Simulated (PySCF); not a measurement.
# C8H5O2−: a tour of settings, part 2 of 2

PySCF 2.14.0. Atoms count from 0.

## 6. J couplings: X3LYP/cc-pVDZ in chloroform

Job settings and geometry (Å):

```
{"job": {"kind": "j", "xc": "X3LYP", "basis": "cc-pVDZ", "solvent": "chloroform", "grid": 3}, "charge": -1, "multiplicity": 1}
O      3.379290    -0.598457     0.292666
C      2.469727    -0.962087    -0.465740
O      2.517931    -1.726610    -1.439393
C      1.051635    -0.370562    -0.149069
C      0.897078     0.493538     0.924338
C     -0.333522     1.074797     1.287628
C     -1.351473     0.697177     0.472672
C     -1.204615    -0.161259    -0.594341
C     -0.035918    -0.737104    -0.970561
C     -2.570610     0.380469    -0.325873
H      1.787371     0.716371     1.496677
H     -0.421945     1.747368     2.133322
H      0.123919    -1.413285    -1.798037
H     -3.329792    -0.272418     0.101026
H     -2.983489     1.140051    -0.987227
```

With the program's defaults for keys left out, this is: X3LYP/cc-pVDZ indirect spin-spin coupling, non-relativistic, IEF-PCM chloroform.

Output:

```text
coarse grid: 13960 points
cycle   1  E = -457.8948337093  dE =  2.075e+00  |g| = 1.127e+00  |ddm| = 8.495e+00
cycle   2  E = -457.5693940909  dE =  3.254e-01  |g| = 1.748e+00  |ddm| = 5.377e+00
cycle   3  E = -458.1362349758  dE = -5.668e-01  |g| = 1.586e-01  |ddm| = 3.391e+00
cycle   4  E = -458.1417630542  dE = -5.528e-03  |g| = 6.972e-02  |ddm| = 4.131e-01
cycle   5  E = -458.1428701913  dE = -1.107e-03  |g| = 3.011e-02  |ddm| = 1.465e-01
cycle   6  E = -458.1431117613  dE = -2.416e-04  |g| = 5.059e-03  |ddm| = 5.442e-02
cycle   7  E = -458.1431172078  dE = -5.447e-06  |g| = 2.242e-03  |ddm| = 1.019e-02
final grid: 190152 points
cycle   8  E = -458.1675779534  dE = -1.895e-05  |g| = 6.004e-03  |ddm| = 6.369e-02
cycle   9  E = -458.1675678250  dE =  1.013e-05  |g| = 9.043e-03  |ddm| = 2.637e-02
cycle  10  E = -458.1675868896  dE = -1.906e-05  |g| = 1.891e-03  |ddm| = 1.533e-02
cycle  11  E = -458.1675876486  dE = -7.590e-07  |g| = 3.069e-04  |ddm| = 3.130e-03
cycle  12  E = -458.1675876661  dE = -1.750e-08  |g| = 9.566e-05  |ddm| = 5.932e-04
cycle  13  E = -458.1675876678  dE = -1.707e-09  |g| = 3.911e-05  |ddm| = 1.933e-04
cycle  14  E = -458.1675876682  dE = -3.656e-10  |g| = 1.120e-05  |ddm| = 7.339e-05
converged SCF energy = -458.1675876682

Indirect spin-spin couplings (Hz)
  i      j    bonds     total        FC       PSO       DSO        SD
  0 O   12 H    4      0.279     0.153    -0.065     0.192         -
  1 C   10 H    3      2.465     2.540    -0.302     0.226         -
  1 C   12 H    3      1.496     1.569    -0.260     0.187         -
  1 C   13 H    5     -0.362    -0.309     0.100    -0.152         -
  1 C   14 H    5     -0.362    -0.309     0.100    -0.152         -
  2 O   10 H    4      0.280     0.138    -0.051     0.193         -
  3 C   10 H    2     -0.378     1.072    -1.376    -0.075         -
  3 C   11 H    3      2.857     3.079     0.190    -0.412         -
  3 C   12 H    2      0.801     2.067    -1.156    -0.110         -
  3 C   13 H    4      0.579     0.715     0.109    -0.244         -
  3 C   14 H    4      0.576     0.711     0.109    -0.244         -
  4 C   10 H    1    149.068   148.088    -0.095     1.075         -
  4 C   11 H    2      2.344     3.530    -0.897    -0.290         -
  4 C   12 H    3      2.312     2.507     0.251    -0.446         -
  4 C   13 H    4      0.678     0.816     0.140    -0.278         -
  4 C   14 H    4      0.680     0.818     0.140    -0.278         -
  5 C   10 H    2      1.460     2.538    -0.842    -0.237         -
  5 C   11 H    1    159.802   158.797     0.080     0.925         -
  5 C   12 H    4     -2.208    -2.150     0.358    -0.417         -
  5 C   13 H    3      0.099     0.226     0.193    -0.321         -
  5 C   14 H    3      0.096     0.224     0.193    -0.321         -
  6 C   10 H    3      7.874     8.190     0.118    -0.435         -
  6 C   11 H    2      1.999     3.088    -0.784    -0.305         -
  6 C   12 H    3      4.500     4.758     0.216    -0.474         -
  6 C   13 H    2     -2.592    -2.537     0.160    -0.215         -
  6 C   14 H    2     -2.590    -2.535     0.160    -0.215         -
  7 C   10 H    4     -1.205    -1.109     0.294    -0.391         -
  7 C   11 H    3      4.574     4.847     0.225    -0.498         -
  7 C   12 H    2      3.011     4.017    -0.728    -0.278         -
  7 C   13 H    2     -2.396    -2.330     0.148    -0.213         -
  7 C   14 H    2     -2.398    -2.332     0.148    -0.213         -
  8 C   10 H    3      3.986     4.175     0.254    -0.443         -
  8 C   11 H    4     -2.262    -2.148     0.304    -0.417         -
  8 C   12 H    1    165.832   165.016    -0.246     1.062         -
  8 C   13 H    3      0.220     0.343     0.176    -0.299         -
  8 C   14 H    3      0.222     0.346     0.176    -0.299         -
  9 C   10 H    4      1.379     1.540     0.222    -0.382         -
  9 C   11 H    3      0.246     0.427     0.138    -0.318         -
  9 C   12 H    3      0.234     0.401     0.127    -0.294         -
  9 C   13 H    1    177.765   176.678     0.305     0.782         -
  9 C   14 H    1    177.761   176.673     0.306     0.782         -
 10 H   11 H    3      3.977     4.082     0.167    -0.272         -
 10 H   12 H    4     -0.709    -0.053     1.146    -1.802         -
 10 H   13 H    5     -1.033    -0.616     0.822    -1.239         -
 10 H   14 H    5     -1.032    -0.615     0.822    -1.239         -
 11 H   12 H    5      1.091     1.682     1.143    -1.733         -
 11 H   13 H    4     -0.391    -0.057     0.693    -1.027         -
 11 H   14 H    4     -0.392    -0.058     0.694    -1.028         -
 12 H   13 H    4     -0.393    -0.093     0.650    -0.950         -
 12 H   14 H    4     -0.394    -0.094     0.649    -0.949         -
 13 H   14 H    2     -3.706    -3.039     2.217    -2.884         -
```

It took 18 s on 1 thread of AMD EPYC 9R14, shared host; peak memory 0.92 GiB.

The basis is not made for couplings: without tight functions at the nuclei these values are rough.

This run: J(C9,H13) 177.8 Hz, J(C8,H12) 165.8 Hz, J(C5,H11) 159.8 Hz (means over like pairs).

## 7. Run by run: spin-spin couplings

Couplings (Hz), each a mean over the pairs like the one named, with basis size and wall time:

```
                                run  C9–H13  C8–H12  C5–H11  C4–H10  C6–H10  C8–H10  C6–H12  functions  time
                      PBE0/6-311G**   147.6   155.7   143.2   143.6    10.7     6.0     5.3        210  20 s
wB97X-D/pcSseg-0 in dichloromethane   170.4   178.4   175.2   166.2    10.3     6.4     7.0        100   9 s
        X3LYP/cc-pVDZ in chloroform   177.8   165.8   159.8   149.1     7.9     4.0     4.5        165  18 s
```

## 8. Summary of results

What follows sums up all 2 parts.

| quantity | value |
| --- | --- |
| largest coupling of the table (PBE0/6-311G**) | ¹J(C,H) C8–H12, 155.7 Hz |
| ¹³C shifts against TMS (KT3/pcSseg-1) | 151.8, 147.1, 124.6, 113.4, 110.8, 107.8, 102.7, 23.9 ppm |
| ¹H shifts against TMS (KT3/pcSseg-1, means over atoms taken as alike) | 8.24, 8.21, 6.68, 3.22 ppm |
| ¹⁷O shifts against H2O (KT3/pcSseg-1, means over atoms taken as alike) | 304.3 ppm |
| range of J(C9,H13), mean over like pairs | 147.6 to 177.8 Hz |
| property runs in this session | 5, of which 1 failed and 0 gave unsound results |

In words: Single values in the summary come from the first sound run of each kind (PBE0/6-311G**; KT3/pcSseg-1), which need not be the best level. In the run at PBE0/6-311G**, the largest coupling of the table is C8–H12, 155.7 Hz, of which the Fermi-contact term gives 154.8 Hz. Couplings across rotatable bonds belong to this one conformer; where others are populated, the observed values are averages. At KT3/pcSseg-1: Shielding is most anisotropic at O0, O2 (span 424 ppm, paramagnetic term -383 ppm). NICS(1)zz of -26 ppm above the planar ring from C3 marks a diatropic (aromatic) ring current. The coupling C9–H13, as a mean over pairs of its kind, runs from 147.6 Hz (PBE0/6-311G**) to 177.8 Hz (X3LYP/cc-pVDZ in chloroform). Couplings from bases without tight functions are rough. At KT3/pcSseg-1 the HOMO lies above zero (+0.01 eV), as often for anions in the gas phase: self-interaction error lifts it, or the electron is held by the finite basis alone; counter-ions and solvent are missing.
